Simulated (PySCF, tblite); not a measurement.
# C5H12OSeSi: geometry, infrared bands and NMR shifts

Aim: predict the infrared bands and NMR shifts of C5H12OSeSi (`C=C[C@H](CC)O[SiH2][SeH]`).

Computed with tblite 0.8.0 and PySCF 2.14.0, with density-fitted response routines of our own, on a single molecule in the gas phase. Atoms are numbered from 0 throughout.

## (1) The molecule as given

20 atoms, charge 0, multiplicity 1; geometry from: force field or distance geometry start.

Bonds of the start (Å): C0–C1 1.32, C1–C2 1.52, C2–C3 1.51, C3–C4 1.52, C2–O5 1.35, O5–Si6 1.69, Si6–Se7 2.25, C0–H8 1.09, C0–H9 1.10, C1–H10 1.09, C2–H11 1.10, C3–H12 1.13, C3–H13 1.12, C4–H14 1.10, C4–H15 1.11, C4–H16 1.11, Si6–H17 1.47, Si6–H18 1.49, Se7–H19 1.55.

## (2) Geometry optimisation with GFN2-xTB

What the job is given:

```
{"job": {"kind": "relax", "xc": "GFN2-xTB", "basis": "xTB"}, "charge": 0, "multiplicity": 1}
C     -1.943000     2.161800    -0.568200
C     -1.055900     1.680200     0.281100
C     -0.219200     0.459700    -0.065900
C     -1.233100    -0.657700    -0.188700
C     -0.556500    -1.968800    -0.533400
O      0.623800     0.170900     0.951700
Si     2.274800     0.114400     0.581400
Se     2.788300    -0.334600    -1.561900
H     -2.074900     1.667500    -1.530400
H     -2.536000     3.039600    -0.277700
H     -0.909100     2.150100     1.256300
H      0.241800     0.630800    -1.052500
H     -1.799500    -0.772100     0.786800
H     -1.976100    -0.401500    -0.980100
H     -1.062500    -2.802600    -0.024200
H     -0.677800    -2.124200    -1.622700
H      0.508300    -1.959200    -0.221000
H      2.915900     1.386300     0.941100
H      2.890800    -0.915700     1.471400
H      3.794500    -1.514100    -1.588100
```

The run is started by

```
OMP_NUM_THREADS=1 python probes_run.py task.json out
```

The driver reads the jobs from task.json and runs them one after another.

Standard output:

```text
step      E/eV     max force
  0    -702.48799    3.549
  1    -702.83524    1.262
  2    -702.95774    0.871
  3    -703.00616    0.620
  4    -703.04406    0.634
  5    -703.07352    0.604
  6    -703.10471    0.447
  7    -703.11846    0.293
  8    -703.12814    0.244
  9    -703.13830    0.318
 10    -703.15135    0.431
 11    -703.16758    0.433
 12    -703.18399    0.353
 13    -703.19667    0.270
 14    -703.20580    0.243
 15    -703.21377    0.230
 16    -703.22073    0.198
 17    -703.22620    0.168
 18    -703.23076    0.149
 19    -703.23521    0.161
 20    -703.24035    0.195
 21    -703.24654    0.193
 22    -703.25330    0.228
 23    -703.25966    0.190
 24    -703.26532    0.154
 25    -703.27097    0.191
 26    -703.27725    0.196
 27    -703.28358    0.195
 28    -703.28876    0.168
 29    -703.29218    0.114
 30    -703.29450    0.108
 31    -703.29652    0.100
 32    -703.29829    0.091
 33    -703.29984    0.107
 34    -703.30149    0.125
 35    -703.30350    0.114
 36    -703.30596    0.143
 37    -703.30840    0.114
 38    -703.31059    0.123
 39    -703.31209    0.112
 40    -703.31438    0.108
 41    -703.31668    0.132
 42    -703.31891    0.105
 43    -703.32073    0.109
 44    -703.32242    0.117
 45    -703.32396    0.096
 46    -703.32540    0.094
 47    -703.32680    0.096
 48    -703.32819    0.110
 49    -703.32956    0.119
 50    -703.33094    0.097
 51    -703.33205    0.080
 52    -703.33287    0.082
 53    -703.33384    0.066
 54    -703.33471    0.060
 55    -703.33567    0.066
 56    -703.33665    0.065
 57    -703.33753    0.063
 58    -703.33818    0.060
 59    -703.33864    0.062
 60    -703.33914    0.064
 61    -703.33967    0.046
 62    -703.34035    0.048
 63    -703.34072    0.043
 64    -703.34134    0.056
 65    -703.34186    0.049
 66    -703.34230    0.043
 67    -703.34261    0.038
 68    -703.34296    0.041
 69    -703.34337    0.049
 70    -703.34374    0.045
 71    -703.34399    0.036
 72    -703.34418    0.054
 73    -703.34441    0.041
 74    -703.34470    0.038
 75    -703.34510    0.039
 76    -703.34527    0.034
 77    -703.34554    0.040
 78    -703.34587    0.055
 79    -703.34632    0.053
 80    -703.34677    0.055
 81    -703.34722    0.049
 82    -703.34773    0.063
 83    -703.34826    0.096
 84    -703.34888    0.077
 85    -703.34943    0.037
 86    -703.34970    0.035
 87    -703.34995    0.039
 88    -703.35021    0.045
 89    -703.35041    0.035
 90    -703.35056    0.024
 91    -703.35071    0.032
 92    -703.35092    0.041
 93    -703.35116    0.034
 94    -703.35139    0.033
 95    -703.35159    0.028
 96    -703.35177    0.038
 97    -703.35196    0.040
 98    -703.35216    0.029
 99    -703.35238    0.035
100    -703.35262    0.036
101    -703.35286    0.050
102    -703.35313    0.051
103    -703.35349    0.047
104    -703.35410    0.050
105    -703.35471    0.072
106    -703.35561    0.076
107    -703.35645    0.105
108    -703.35688    0.161
109    -703.35752    0.110
110    -703.35841    0.141
111    -703.35910    0.070
112    -703.35976    0.079
113    -703.36008    0.042
114    -703.36042    0.048
115    -703.36079    0.045
116    -703.36125    0.048
117    -703.36164    0.044
118    -703.36189    0.037
119    -703.36210    0.034
120    -703.36228    0.048
121    -703.36245    0.040
122    -703.36259    0.022
123    -703.36267    0.020
124    -703.36278    0.022
125    -703.36292    0.028
126    -703.36307    0.033
127    -703.36318    0.030
128    -703.36328    0.025
129    -703.36339    0.032
130    -703.36356    0.039
131    -703.36377    0.046
132    -703.36397    0.039
133    -703.36412    0.031
134    -703.36425    0.031
135    -703.36436    0.024
136    -703.36448    0.019
137    -703.36462    0.033
138    -703.36474    0.035
139    -703.36483    0.024
140    -703.36492    0.022
141    -703.36499    0.021
142    -703.36504    0.017
143    -703.36508    0.012
144    -703.36511    0.009
```

Hardware: 1 thread of Arm Neoverse N1, shared host.

Step by step: (not every step is listed)

```
step  energy from step 0 (eV)  largest force (eV/Å)
   0                   0.0000                3.5495
   1                  -0.3473                1.2616
   2                  -0.4697                0.8705
   3                  -0.5182                0.6201
   4                  -0.5561                0.6340
   5                  -0.5855                0.6045
   6                  -0.6167                0.4465
   7                  -0.6305                0.2929
   8                  -0.6402                0.2437
  21                  -0.7586                0.1927
  34                  -0.8135                0.1247
  47                  -0.8388                0.0959
  60                  -0.8512                0.0636
  73                  -0.8564                0.0405
  86                  -0.8617                0.0345
  99                  -0.8644                0.0349
 112                  -0.8718                0.0789
 125                  -0.8749                0.0281
 138                  -0.8768                0.0346
 139                  -0.8768                0.0241
 140                  -0.8769                0.0217
 141                  -0.8770                0.0207
 142                  -0.8771                0.0170
 143                  -0.8771                0.0116
 144                  -0.8771                0.0094
```

Distances of close pairs at the start and the end, largest changes first:

```
   bond  before (Å)  after (Å)  change (Å)
Se7–H19       1.551      1.428      -0.123
 O5–Si6       1.693      1.602      -0.091
  C2–O5       1.353      1.410      +0.057
Si6–Se7       2.249      2.297      +0.048
 C3–H12       1.134      1.092      -0.042
Si6–H18       1.494      1.453      -0.041
 C3–H13       1.115      1.092      -0.024
 C4–H16       1.110      1.088      -0.022
```

The end geometry stands in the next job.

## (3) Harmonic vibrations with GFN2-xTB

What the job is given:

```
{"job": {"kind": "ir", "xc": "GFN2-xTB", "basis": "xTB"}, "charge": 0, "multiplicity": 1}
C     -1.456022     2.496868    -0.666262
C     -1.151595     1.572348     0.223868
C     -0.427454     0.299937    -0.100397
C     -1.353009    -0.915219     0.035166
C     -0.660501    -2.198683    -0.403056
O      0.661488     0.148122     0.781877
Si     2.238573     0.178816     0.503655
Se     2.569411    -0.391379    -1.697096
H     -1.194004     2.387433    -1.706120
H     -1.986752     3.394452    -0.397978
H     -1.406167     1.687451     1.268238
H     -0.055301     0.343218    -1.136395
H     -1.665391    -0.997979     1.077799
H     -2.237900    -0.734816    -0.577878
H     -1.345134    -3.040572    -0.339022
H     -0.312908    -2.112661    -1.431606
H      0.197528    -2.401819     0.233608
H      2.807876     1.511318     0.680998
H      2.775638    -0.859170     1.367299
H      3.996475    -0.356988    -1.661746
```

Standard output:

```text
mode    cm-1     km/mol
  1      17.8      2.44
  2      26.6      4.77
  3      49.2      0.09
  4      78.9      0.56
  5      93.4      2.32
  6     144.2     15.26
  7     195.3      0.41
  8     205.4      0.29
  9     249.7      0.63
 10     303.4      1.27
 11     351.5     15.13
 12     369.7     38.18
 13     443.8      1.80
 14     464.2      3.62
 15     502.4     51.67
 16     574.1     22.31
 17     586.0     36.11
 18     654.8      8.55
 19     698.7    395.43
 20     758.2    187.15
 21     788.2    126.48
 22     870.7     72.90
 23     901.5      8.20
 24     925.9      9.26
 25     966.6      3.91
 26    1018.5     28.00
 27    1065.1     46.58
 28    1084.2     26.13
 29    1113.8     43.16
 30    1140.1    197.71
 31    1152.5     16.25
 32    1236.8      2.67
 33    1255.9      5.06
 34    1279.8      1.69
 35    1325.0      9.21
 36    1337.6      2.34
 37    1411.0      1.90
 38    1413.1      0.77
 39    1468.7      0.28
 40    1495.5      7.23
 41    1499.3      8.96
 42    1714.7      2.51
 43    2140.8    362.98
 44    2269.4    263.72
 45    2332.5    214.61
 46    2843.3     63.00
 47    2982.0     25.61
 48    2989.9     18.20
 49    3020.4     44.90
 50    3038.1     48.94
 51    3042.2     25.11
 52    3073.4     19.77
 53    3099.2     14.75
 54    3127.3     45.51
```

The strongest bands and the atoms that carry them (share of the mass-weighted mode):

```
cm⁻¹  km/mol                                  atoms
 699   395.4                     H17 54 %, H18 31 %
 758   187.2                     H17 26 %, H18 23 %
 788   126.5           H18 28 %, H17 21 %, H13 10 %
 871    72.9  C2 16 %, H15 13 %, H16 11 %, H12 10 %
1140   197.7                       O5 40 %, C2 28 %
2141   363.0                               H19 99 %
2269   263.7                               H17 96 %
2332   214.6                               H18 96 %
```

## (4) NMR shieldings: PBE0/pcSseg-1

Same as in step 3 but for these lines:

```diff
@@ -1,2 +1,2 @@
-{"job": {"kind": "ir", "xc": "GFN2-xTB", "basis": "xTB"}, "charge": 0, "multiplicity": 1}
+{"job": {"kind": "nmr", "xc": "PBE0", "basis": "pcSseg-1"}, "charge": 0, "multiplicity": 1}
 C     -1.456022     2.496868    -0.666262
```

Level: GIAO PBE0/pcSseg-1 NMR shielding, non-relativistic, gas phase.

Standard output:

```text
coarse grid: 74488 points
cycle   1  E = -2962.9108641177  dE = -1.163e-01  |g| = 9.596e-01  |ddm| = 4.034e+00
cycle   2  E = -2962.7950488171  dE =  1.158e-01  |g| = 1.129e+00  |ddm| = 1.473e+00
cycle   3  E = -2963.0102464805  dE = -2.152e-01  |g| = 2.773e-01  |ddm| = 1.140e+00
cycle   4  E = -2963.0229044000  dE = -1.266e-02  |g| = 6.080e-02  |ddm| = 2.397e-01
cycle   5  E = -2963.0236527433  dE = -7.483e-04  |g| = 2.264e-02  |ddm| = 6.375e-02
cycle   6  E = -2963.0237619753  dE = -1.092e-04  |g| = 7.626e-03  |ddm| = 2.164e-02
cycle   7  E = -2963.0237761930  dE = -1.422e-05  |g| = 1.385e-03  |ddm| = 6.890e-03
cycle   8  E = -2963.0237765581  dE = -3.651e-07  |g| = 3.369e-04  |ddm| = 1.204e-03
final grid: 156712 points
cycle   9  E = -2963.0238642610  dE = -7.872e-08  |g| = 3.994e-04  |ddm| = 2.130e-03
cycle  10  E = -2963.0238642447  dE =  1.628e-08  |g| = 4.812e-04  |ddm| = 7.507e-04
cycle  11  E = -2963.0238642953  dE = -5.056e-08  |g| = 5.734e-05  |ddm| = 3.999e-04
cycle  12  E = -2963.0238642961  dE = -7.926e-10  |g| = 9.523e-06  |ddm| = 5.441e-05
converged SCF energy = -2963.0238642961

GIAO shielding tensors (ppm)
atom      isotropic    diamagn.    paramagn.     s11        s22        s33       span
  0 C       65.473     254.368    -188.894    -44.894     78.452    162.863    207.756
  1 C       36.100     255.026    -218.927    -84.348     47.726    144.920    229.268
  2 C      102.458     244.749    -142.291     86.993    101.522    118.858     31.865
  3 C      150.667     249.103     -98.436    135.136    148.207    168.658     33.523
  4 C      172.048     247.599     -75.551    159.401    173.455    183.288     23.886
  5 O      288.380     400.441    -112.061    226.937    293.051    345.153    118.216
  6 Si     362.396     880.063    -517.667    324.533    347.730    414.924     90.392
  7 Se    2253.149    3003.577    -750.428   1979.813   2110.409   2669.225    689.412
  8 H       26.262      32.227      -5.965     22.590     25.404     30.791      8.202
  9 H       26.351      28.205      -1.854     23.551     25.320     30.182      6.631
 10 H       25.409      31.464      -6.055     22.759     24.948     28.520      5.761
 11 H       27.882      35.306      -7.424     23.435     28.397     31.813      8.378
 12 H       30.079      31.775      -1.696     25.966     29.032     35.239      9.273
 13 H       30.402      31.630      -1.228     25.554     29.662     35.990     10.436
 14 H       30.477      28.277       2.200     25.455     27.621     38.354     12.898
 15 H       30.739      31.008      -0.269     26.108     30.408     35.703      9.595
 16 H       30.294      31.204      -0.909     26.413     30.413     34.057      7.644
 17 H       25.591      28.932      -3.341     20.965     24.112     31.696     10.732
 18 H       25.865      29.340      -3.476     21.520     24.158     31.915     10.395
 19 H       32.081      30.237       1.844     22.355     24.663     49.225     26.870
```

It took 93 s on 1 thread of Arm Neoverse N1, shared host; peak memory 0.97 GiB.

The references, computed at this level on geometries of the same kind, shield at (ppm): 1H TMS 31.72, 13C TMS 186.9, 29Si TMS 349.2, 17O H2O 336.1, 77Se Me2Se 1758. Their shielding less the atom's gives the shift. The references are single molecules in the gas phase, so shifts against H2O, NH3, PH3, H3PO4 or CFCl3 are not on the usual liquid scales and can be off by tens of ppm. Atoms listed in one row are averaged.

```
        atoms                                environment  σ (ppm)  δ (ppm)
           C1                                  alkene CH     36.1    150.8
           C0                       terminal =CH2 carbon     65.5    121.5
           C2                 allylic sp3 CH bonded to O    102.5     84.5
           C3                                    sp3 CH2    150.7     36.3
           C4                              methyl carbon    172.0     14.9
          H10                   hydrogen on an alkene CH    25.41     6.31
          H17      hydrogen on a silicon bonded to O, Se    25.59     6.13
          H18      hydrogen on a silicon bonded to O, Se    25.86     5.85
           H8         hydrogen on a terminal =CH2 carbon    26.26     5.46
           H9         hydrogen on a terminal =CH2 carbon    26.35     5.37
          H11  hydrogen on an allylic sp3 CH bonded to O    27.88     3.84
          H12                     hydrogen on an sp3 CH2    30.08     1.64
          H13                     hydrogen on an sp3 CH2    30.40     1.32
H14, H15, H16                hydrogen on a methyl carbon    30.50     1.21
          H19        hydrogen on a selenium bonded to Si    32.08    -0.36
           O5                     oxygen bonded to C, Si    288.4     47.7
          Si6               silicon bonded to O, Se, 2 H    362.4    -13.2
          Se7                   selenium bonded to Si, H     2253     -495
```

The run also stored atomic charges by several schemes (e):

```
atoms  Mulliken    IAO  Hirshfeld  ESP fit
   C0     -0.13  -0.32      -0.10    -0.33
   C1     -0.15  -0.14      -0.04    -0.21
   C2      0.01   0.10       0.05    -0.11
   C3     -0.21  -0.26      -0.07     0.07
   C4     -0.27  -0.42      -0.12    -0.38
   O5     -0.63  -0.64      -0.21    -0.17
  Si6      0.86   0.91       0.37     0.23
  Se7     -0.48  -0.28      -0.11    -0.41
```

Mayer bond orders: C0–C1 1.98, C1–C2 1.01, C2–C3 1.00, C3–C4 1.06, C2–O5 0.81, O5–Si6 1.01, Si6–Se7 0.91.

## (5) Outcome

| quantity | value |
| --- | --- |
| strongest single infrared mode (GFN2-xTB) | 699 cm⁻¹, 395 km/mol |
| zero-point energy (GFN2-xTB) | 96.1 kcal/mol |
| 13C shifts against TMS (PBE0/pcSseg-1) | 150.8, 121.5, 84.5, 36.3, 14.9 ppm |
| 1H shifts against TMS (PBE0/pcSseg-1, means over atoms taken as alike) | 6.31, 6.13, 5.85, 5.46, 5.37, 3.84, 1.64, 1.32, 1.21, -0.36 ppm |
| 17O shifts against H2O (PBE0/pcSseg-1) | 47.7 ppm |
| 29Si shifts against TMS (PBE0/pcSseg-1) | -13.2 ppm |
| 77Se shifts against Me2Se (PBE0/pcSseg-1) | -495 ppm |

Over 144 steps the energy fell by 0.877 eV; of the close pairs, Se7–H19 changed most, 1.551 to 1.428 Å. No mode is imaginary among the 54: a minimum at this level. The strongest single mode, at 699 cm⁻¹, moves mainly H17 and H18. GFN2-xTB is a fitted tight-binding method: band positions and strengths are rough. Its intensities can rank the bands wrongly. The most deshielded carbon is C1 (alkene CH), at 150.8 ppm: an sp2 carbon of a C=C bond. The most deshielded hydrogen is H10 (hydrogen on an alkene CH), at 6.31 ppm: attached to an sp2 carbon and in the plane of the double bond. At PBE0/pcSseg-1: The widest tensor belongs to Se7: span 689 ppm, with a paramagnetic part of -750 ppm. Spin-orbit coupling is left out, which matters for shieldings and couplings at and beside the heavy atoms.
